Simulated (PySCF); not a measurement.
**C₂H₁₀AsGa: core binding energies at several levels of theory**

How much do the core binding energies of C₂H₁₀AsGa (`CC[AsH2+][GaH3-]`) depend on the level of theory, and what does each level cost?

The runs use PySCF 2.14.0, with density-fitted response routines of our own; the level of theory stands in each step. All values are computed, except where a source is named. Atoms are numbered from 0 throughout.

**1. The molecule as given**

14 atoms, charge 0, multiplicity 1; geometry from: GFN2-xTB. The atoms were then displaced at random by about 0.01 Å, so the start is not that level's minimum.

Bonds of the start (Å): C0–C1 1.51, C1–As2 1.96, As2–Ga3 2.71, C0–H4 1.11, C0–H5 1.06, C0–H6 1.11, C1–H7 1.10, C1–H8 1.09, As2–H9 1.47, As2–H10 1.50, Ga3–H11 1.57, Ga3–H12 1.60, Ga3–H13 1.51.

**2. Geometry optimisation at PBE0-D3(BJ)/def2-SVP**

Job settings and geometry (Å):

```
{"job": {"xc": "PBE0", "basis": "def2-SVP", "d3": "d3bj", "grid": 1, "shake": 0.01, "kind": "geom"}, "charge": 0, "multiplicity": 1}
C     -2.114750    -0.196600     0.400010
C     -0.704390     0.324710     0.289460
As     0.534570    -0.945520    -0.541570
Ga     2.660640     0.714350    -0.277830
H     -2.537530    -0.401590    -0.605040
H     -2.184390    -1.076250     0.993810
H     -2.762400     0.578000     0.861570
H     -0.287340     0.576950     1.280550
H     -0.656630     1.258960    -0.278120
H     -0.316430    -1.333450    -1.680670
H      0.100040    -2.156940     0.237890
H      2.490220     0.801760     1.284660
H      1.923730     1.850970    -1.125360
H      3.847510    -0.010440    -0.857070
```

Launch:

```bash
OMP_NUM_THREADS=1 python probes_run.py task.json out
```

This one command runs all jobs of the session in turn.

What it wrote:

```text
step   0  E = -4241.72023787  max force = 0.029670
step   1  E = -4241.72675363  max force = 0.007668
step   2  E = -4241.72781196  max force = 0.005238
step   3  E = -4241.72871402  max force = 0.003711
step   4  E = -4241.72898957  max force = 0.002578
step   5  E = -4241.72930209  max force = 0.001410
step   6  E = -4241.72940033  max force = 0.001456
step   7  E = -4241.72945161  max force = 0.000854
step   8  E = -4241.72945455  max force = 0.000283
optimisation converged
```

Wall time 2.6 min (1 thread of Arm Neoverse N1, shared host); peak memory 0.54 GiB.

Along the way:

| step | energy from step 0 (eV) | largest force component (eV/Å) |
| --- | --- | --- |
| 0 | 0.0000 | 1.5257 |
| 1 | -0.1773 | 0.3943 |
| 2 | -0.2061 | 0.2693 |
| 3 | -0.2306 | 0.1908 |
| 4 | -0.2381 | 0.1326 |
| 5 | -0.2466 | 0.0725 |
| 6 | -0.2493 | 0.0749 |
| 7 | -0.2507 | 0.0439 |
| 8 | -0.2508 | 0.0146 |

Distances of close pairs at the start and the end, largest changes first:

| bond | before (Å) | after (Å) | change (Å) |
| --- | --- | --- | --- |
| As2–Ga3 | 2.710 | 2.593 | -0.117 |
| Ga3–H13 | 1.506 | 1.577 | +0.071 |
| As2–H9 | 1.474 | 1.514 | +0.040 |
| C0–H5 | 1.064 | 1.101 | +0.037 |
| Ga3–H12 | 1.598 | 1.581 | -0.017 |
| C0–C1 | 1.508 | 1.518 | +0.010 |
| As2–H10 | 1.505 | 1.514 | +0.010 |
| C0–H6 | 1.110 | 1.101 | -0.009 |

The final coordinates are the input of the step that follows.

| at the end point | value |
| --- | --- |
| point group (found at 0.08 Å tolerance) | Cs |
| rotational constants (GHz, main isotopes) | 8.683, 0.955, 0.889 |
| dipole moment (D) | 4.91 |

**3. Core holes by ΔSCF: SCAN, X2C**

Job settings and geometry (Å):

```
{"job": {"kind": "xps"}, "charge": 0, "multiplicity": 1}
C     -2.289818    -0.296909     0.380663
C     -0.955756     0.426526     0.392196
As     0.539623    -0.564480    -0.380773
Ga     2.858080     0.596968    -0.359842
H     -2.609709    -0.542648    -0.643575
H     -2.247105    -1.236762     0.952124
H     -3.075207     0.330047     0.831599
H     -0.636735     0.684373     1.414481
H     -0.997725     1.375011    -0.166391
H     -0.066236    -0.983724    -1.703667
H      0.374457    -1.893680     0.325631
H      2.946653     0.781802     1.207590
H      2.435332     1.847114    -1.230249
H      3.717015    -0.539228    -1.037630
```

Level: delta-SCF UKS SCAN, pcX-2 on the ionised atom, pcseg-1 elsewhere, spin-free X2C.

What it wrote:

```text
ground state, core basis on atom 0 (C), 163 functions
  cycle   1  E = -4277.26024969  |g| = 3.95e-01
  cycle   2  E = -4277.22895161  |g| = 5.20e-01
  cycle   3  E = -4277.30302985  |g| = 7.35e-02
  cycle   4  E = -4277.30477546  |g| = 2.37e-02
  cycle   5  E = -4277.30491089  |g| = 7.97e-03
  cycle   6  E = -4277.30492582  |g| = 1.40e-03
  cycle   7  E = -4277.30492668  |g| = 4.85e-04
  E(ground) = -4277.46552867 Eh
hole in C 1s of atom 0
  cycle   1  E = -4266.03916101  |g| = 1.50e+00
  cycle   2  E = -4259.90689076  |g| = 2.90e+00
  cycle   3  E = -4266.27426499  |g| = 5.92e-01
  cycle   4  E = -4266.52520009  |g| = 3.64e-01
  cycle   5  E = -4266.59108066  |g| = 1.35e-01
  cycle   6  E = -4266.59993897  |g| = 4.03e-02
  cycle   7  E = -4266.60101453  |g| = 8.82e-03
  cycle   8  E = -4266.60106593  |g| = 2.76e-03
  cycle   9  E = -4266.60107360  |g| = 1.67e-03
  cycle  10  E = -4266.60107563  |g| = 6.55e-04
  cycle  11  E = -4266.60107774  |g| = 2.03e-04
  E(ion) = -4266.76100592 Eh   <S^2> = 0.7686   hole on atom = 1.000   binding energy = 291.285 eV
ground state, core basis on atom 1 (C), 163 functions
  cycle   1  E = -4277.30689319  |g| = 5.85e-02
  cycle   2  E = -4277.30683905  |g| = 2.40e-02
  cycle   3  E = -4277.30687013  |g| = 2.12e-02
  cycle   4  E = -4277.30698362  |g| = 2.86e-03
  cycle   5  E = -4277.30698806  |g| = 4.13e-04
  E(ground) = -4277.46753774 Eh
hole in C 1s of atom 1
  cycle   1  E = -4266.01919146  |g| = 1.51e+00
  cycle   2  E = -4263.34989575  |g| = 2.51e+00
  cycle   3  E = -4266.45608382  |g| = 4.25e-01
  cycle   4  E = -4266.51402702  |g| = 3.31e-01
  cycle   5  E = -4266.60073871  |g| = 8.09e-02
  cycle   6  E = -4266.60418418  |g| = 2.45e-02
  cycle   7  E = -4266.60457466  |g| = 7.89e-03
  cycle   8  E = -4266.60461720  |g| = 2.22e-03
  cycle   9  E = -4266.60462077  |g| = 1.32e-03
  cycle  10  E = -4266.60462372  |g| = 4.99e-04
  E(ion) = -4266.76467745 Eh   <S^2> = 0.7724   hole on atom = 1.000   binding energy = 291.240 eV
```

Run time: 29 s. Hardware: 1 thread of Arm Neoverse N1, shared host; peak memory 0.5 GiB.

The holes in one table. −ε is the ground-state orbital energy:

| hole | stands for | environment | ΔSCF (eV) | −ε (eV) | ⟨S²⟩ |
| --- | --- | --- | --- | --- | --- |
| C1s on C0 | C0 | methyl carbon | 291.28 | 274.2 | 0.769 |
| C1s on C1 | C1 | sp3 CH2 bonded to As | 291.24 | 274.8 | 0.772 |

**4. Core-electron binding energies: B3LYP, X2C**

The job, as its differences from that of step 3:

```diff
@@ -1,2 +1,2 @@
-{"job": {"kind": "xps"}, "charge": 0, "multiplicity": 1}
+{"job": {"kind": "xps", "xc": "B3LYP"}, "charge": 0, "multiplicity": 1}
 C     -2.289818    -0.296909     0.380663
```

With the program's defaults for keys left out, this is: delta-SCF UKS B3LYP, pcX-2 on the ionised atom, pcseg-1 elsewhere, spin-free X2C.

What it wrote:

```text
ground state, core basis on atom 0 (C), 163 functions
  cycle   1  E = -4277.23293264  |g| = 3.16e-01
  cycle   2  E = -4277.22676792  |g| = 3.63e-01
  cycle   3  E = -4277.26140072  |g| = 5.31e-02
  cycle   4  E = -4277.26220289  |g| = 1.73e-02
  cycle   5  E = -4277.26227629  |g| = 4.79e-03
  cycle   6  E = -4277.26228438  |g| = 7.70e-04
  cycle   7  E = -4277.26228290  |g| = 1.54e-04
  E(ground) = -4277.26758212 Eh
hole in C 1s of atom 0
  cycle   1  E = -4266.00019824  |g| = 1.51e+00
  cycle   2  E = -4265.07886847  |g| = 1.92e+00
  cycle   3  E = -4266.49684582  |g| = 3.12e-01
  cycle   4  E = -4266.53846941  |g| = 1.66e-01
  cycle   5  E = -4266.55296951  |g| = 4.71e-02
  cycle   6  E = -4266.55403634  |g| = 8.82e-03
  cycle   7  E = -4266.55408667  |g| = 2.48e-03
  cycle   8  E = -4266.55409278  |g| = 1.02e-03
  cycle   9  E = -4266.55409477  |g| = 4.63e-04
  E(ion) = -4266.55941406 Eh   <S^2> = 0.7598   hole on atom = 1.000   binding energy = 291.384 eV
ground state, core basis on atom 1 (C), 163 functions
  cycle   1  E = -4277.26364640  |g| = 4.22e-02
  cycle   2  E = -4277.26360909  |g| = 1.85e-02
  cycle   3  E = -4277.26361978  |g| = 1.71e-02
  cycle   4  E = -4277.26369316  |g| = 1.05e-03
  cycle   5  E = -4277.26369445  |g| = 1.95e-04
  E(ground) = -4277.26899474 Eh
hole in C 1s of atom 1
  cycle   1  E = -4265.98096331  |g| = 1.52e+00
  cycle   2  E = -4264.91617820  |g| = 2.02e+00
  cycle   3  E = -4266.49810016  |g| = 3.23e-01
  cycle   4  E = -4266.54977529  |g| = 1.16e-01
  cycle   5  E = -4266.55874916  |g| = 2.84e-02
  cycle   6  E = -4266.55917500  |g| = 4.59e-03
  cycle   7  E = -4266.55919426  |g| = 2.01e-03
  cycle   8  E = -4266.55919834  |g| = 6.81e-04
  cycle   9  E = -4266.55919979  |g| = 3.78e-04
  E(ion) = -4266.56451877 Eh   <S^2> = 0.7620   hole on atom = 1.000   binding energy = 291.284 eV
```

Wall time 44 s (1 thread of Arm Neoverse N1, shared host); peak memory 0.68 GiB.

The holes in one table. −ε is the ground-state orbital energy:

| hole | stands for | environment | ΔSCF (eV) | −ε (eV) | ⟨S²⟩ |
| --- | --- | --- | --- | --- | --- |
| C1s on C0 | C0 | methyl carbon | 291.38 | 277.5 | 0.760 |
| C1s on C1 | C1 | sp3 CH2 bonded to As | 291.28 | 278.1 | 0.762 |

**5. X-ray photoelectron lines: PBE0, X2C**

The job, as its differences from that of step 4:

```diff
@@ -1,2 +1,2 @@
-{"job": {"kind": "xps", "xc": "B3LYP"}, "charge": 0, "multiplicity": 1}
+{"job": {"kind": "xps", "xc": "PBE0"}, "charge": 0, "multiplicity": 1}
 C     -2.289818    -0.296909     0.380663
```

Level: delta-SCF UKS PBE0, pcX-2 on the ionised atom, pcseg-1 elsewhere, spin-free X2C.

What it wrote:

```text
ground state, core basis on atom 0 (C), 163 functions
  cycle   1  E = -4276.49240419  |g| = 2.68e-01
  cycle   2  E = -4276.49510758  |g| = 2.69e-01
  cycle   3  E = -4276.51391353  |g| = 4.43e-02
  cycle   4  E = -4276.51445855  |g| = 1.40e-02
  cycle   5  E = -4276.51450762  |g| = 3.80e-03
  cycle   6  E = -4276.51450950  |g| = 6.53e-04
  cycle   7  E = -4276.51450938  |g| = 1.29e-04
  E(ground) = -4276.51938485 Eh
hole in C 1s of atom 0
  cycle   1  E = -4265.27379298  |g| = 1.51e+00
  cycle   2  E = -4264.87518807  |g| = 1.61e+00
  cycle   3  E = -4265.79673587  |g| = 2.57e-01
  cycle   4  E = -4265.82335632  |g| = 7.78e-02
  cycle   5  E = -4265.82640400  |g| = 2.61e-02
  cycle   6  E = -4265.82675052  |g| = 4.54e-03
  cycle   7  E = -4265.82676651  |g| = 1.89e-03
  cycle   8  E = -4265.82677125  |g| = 6.62e-04
  cycle   9  E = -4265.82677339  |g| = 2.07e-04
  E(ion) = -4265.83167169 Eh   <S^2> = 0.7630   hole on atom = 1.000   binding energy = 290.827 eV
ground state, core basis on atom 1 (C), 163 functions
  cycle   1  E = -4276.51666535  |g| = 5.83e-02
  cycle   2  E = -4276.51665320  |g| = 1.61e-02
  cycle   3  E = -4276.51664555  |g| = 1.68e-02
  cycle   4  E = -4276.51671857  |g| = 1.20e-03
  cycle   5  E = -4276.51671695  |g| = 1.69e-04
  E(ground) = -4276.52159056 Eh
hole in C 1s of atom 1
  cycle   1  E = -4265.25249456  |g| = 1.52e+00
  cycle   2  E = -4264.48038441  |g| = 1.85e+00
  cycle   3  E = -4265.77913697  |g| = 3.06e-01
  cycle   4  E = -4265.82479049  |g| = 8.71e-02
  cycle   5  E = -4265.82949934  |g| = 2.04e-02
  cycle   6  E = -4265.82973362  |g| = 3.87e-03
  cycle   7  E = -4265.82974815  |g| = 1.90e-03
  cycle   8  E = -4265.82975525  |g| = 7.14e-04
  cycle   9  E = -4265.82975285  |g| = 3.12e-04
  E(ion) = -4265.83466177 Eh   <S^2> = 0.7661   hole on atom = 1.000   binding energy = 290.806 eV
```

Wall time 44 s (1 thread of Arm Neoverse N1, shared host); peak memory 0.68 GiB.

Binding energies by hole, beside the orbital energy of the ground state; the difference holds orbital relaxation and, for a density functional, its self-interaction error:

| hole | stands for | environment | ΔSCF (eV) | −ε (eV) | ⟨S²⟩ |
| --- | --- | --- | --- | --- | --- |
| C1s on C0 | C0 | methyl carbon | 290.83 | 278.9 | 0.763 |
| C1s on C1 | C1 | sp3 CH2 bonded to As | 290.81 | 279.5 | 0.766 |

**6. X-ray photoelectron lines: PBE, X2C**

The job, as its differences from that of step 5:

```diff
@@ -1,2 +1,2 @@
-{"job": {"kind": "xps", "xc": "PBE0"}, "charge": 0, "multiplicity": 1}
+{"job": {"kind": "xps", "xc": "PBE"}, "charge": 0, "multiplicity": 1}
 C     -2.289818    -0.296909     0.380663
```

Method: delta-SCF UKS PBE, pcX-2 on the ionised atom, pcseg-1 elsewhere, spin-free X2C.

What it wrote:

```text
ground state, core basis on atom 0 (C), 163 functions
  cycle   1  E = -4276.35353374  |g| = 4.29e-01
  cycle   2  E = -4276.28954245  |g| = 6.47e-01
  cycle   3  E = -4276.40396194  |g| = 9.73e-02
  cycle   4  E = -4276.40685933  |g| = 3.08e-02
  cycle   5  E = -4276.40709468  |g| = 7.47e-03
  cycle   6  E = -4276.40710844  |g| = 1.53e-03
  cycle   7  E = -4276.40710961  |g| = 3.92e-04
  E(ground) = -4276.41369329 Eh
hole in C 1s of atom 0
  cycle   1  E = -4265.17885298  |g| = 1.52e+00
  cycle   2  E = -4258.24953914  |g| = 3.13e+00
  cycle   3  E = -4265.37346238  |g| = 6.16e-01
  cycle   4  E = -4265.60711214  |g| = 4.73e-01
  cycle   5  E = -4265.71952580  |g| = 1.54e-01
  cycle   6  E = -4265.73179886  |g| = 5.18e-02
  cycle   7  E = -4265.73356116  |g| = 1.02e-02
  cycle   8  E = -4265.73363355  |g| = 2.80e-03
  cycle   9  E = -4265.73363772  |g| = 9.66e-04
  cycle  10  E = -4265.73363871  |g| = 1.83e-04
  E(ion) = -4265.74025070 Eh   <S^2> = 0.7606   hole on atom = 1.000   binding energy = 290.439 eV
ground state, core basis on atom 1 (C), 163 functions
  cycle   1  E = -4276.40858020  |g| = 7.23e-02
  cycle   2  E = -4276.40846990  |g| = 2.59e-02
  cycle   3  E = -4276.40828157  |g| = 3.70e-02
  cycle   4  E = -4276.40863771  |g| = 2.43e-03
  cycle   5  E = -4276.40863983  |g| = 4.72e-04
  E(ground) = -4276.41521788 Eh
hole in C 1s of atom 1
  cycle   1  E = -4265.15818571  |g| = 1.53e+00
  cycle   2  E = -4259.74711858  |g| = 3.11e+00
  cycle   3  E = -4265.53787450  |g| = 4.38e-01
  cycle   4  E = -4265.42784815  |g| = 5.89e-01
  cycle   5  E = -4265.72601936  |g| = 1.13e-01
  cycle   6  E = -4265.73386148  |g| = 5.96e-02
  cycle   7  E = -4265.73661149  |g| = 1.35e-02
  cycle   8  E = -4265.73673560  |g| = 2.77e-03
  cycle   9  E = -4265.73673893  |g| = 9.69e-04
  cycle  10  E = -4265.73673925  |g| = 2.97e-04
  E(ion) = -4265.74335967 Eh   <S^2> = 0.7629   hole on atom = 1.000   binding energy = 290.396 eV
```

Wall time 20 s (1 thread of Arm Neoverse N1, shared host); peak memory 0.5 GiB.

Binding energies by hole, beside the orbital energy of the ground state; the difference holds orbital relaxation and, for a density functional, its self-interaction error:

| hole | stands for | environment | ΔSCF (eV) | −ε (eV) | ⟨S²⟩ |
| --- | --- | --- | --- | --- | --- |
| C1s on C0 | C0 | methyl carbon | 290.44 | 269.7 | 0.761 |
| C1s on C1 | C1 | sp3 CH2 bonded to As | 290.40 | 270.3 | 0.763 |

(Continued in part 2 of 2.)
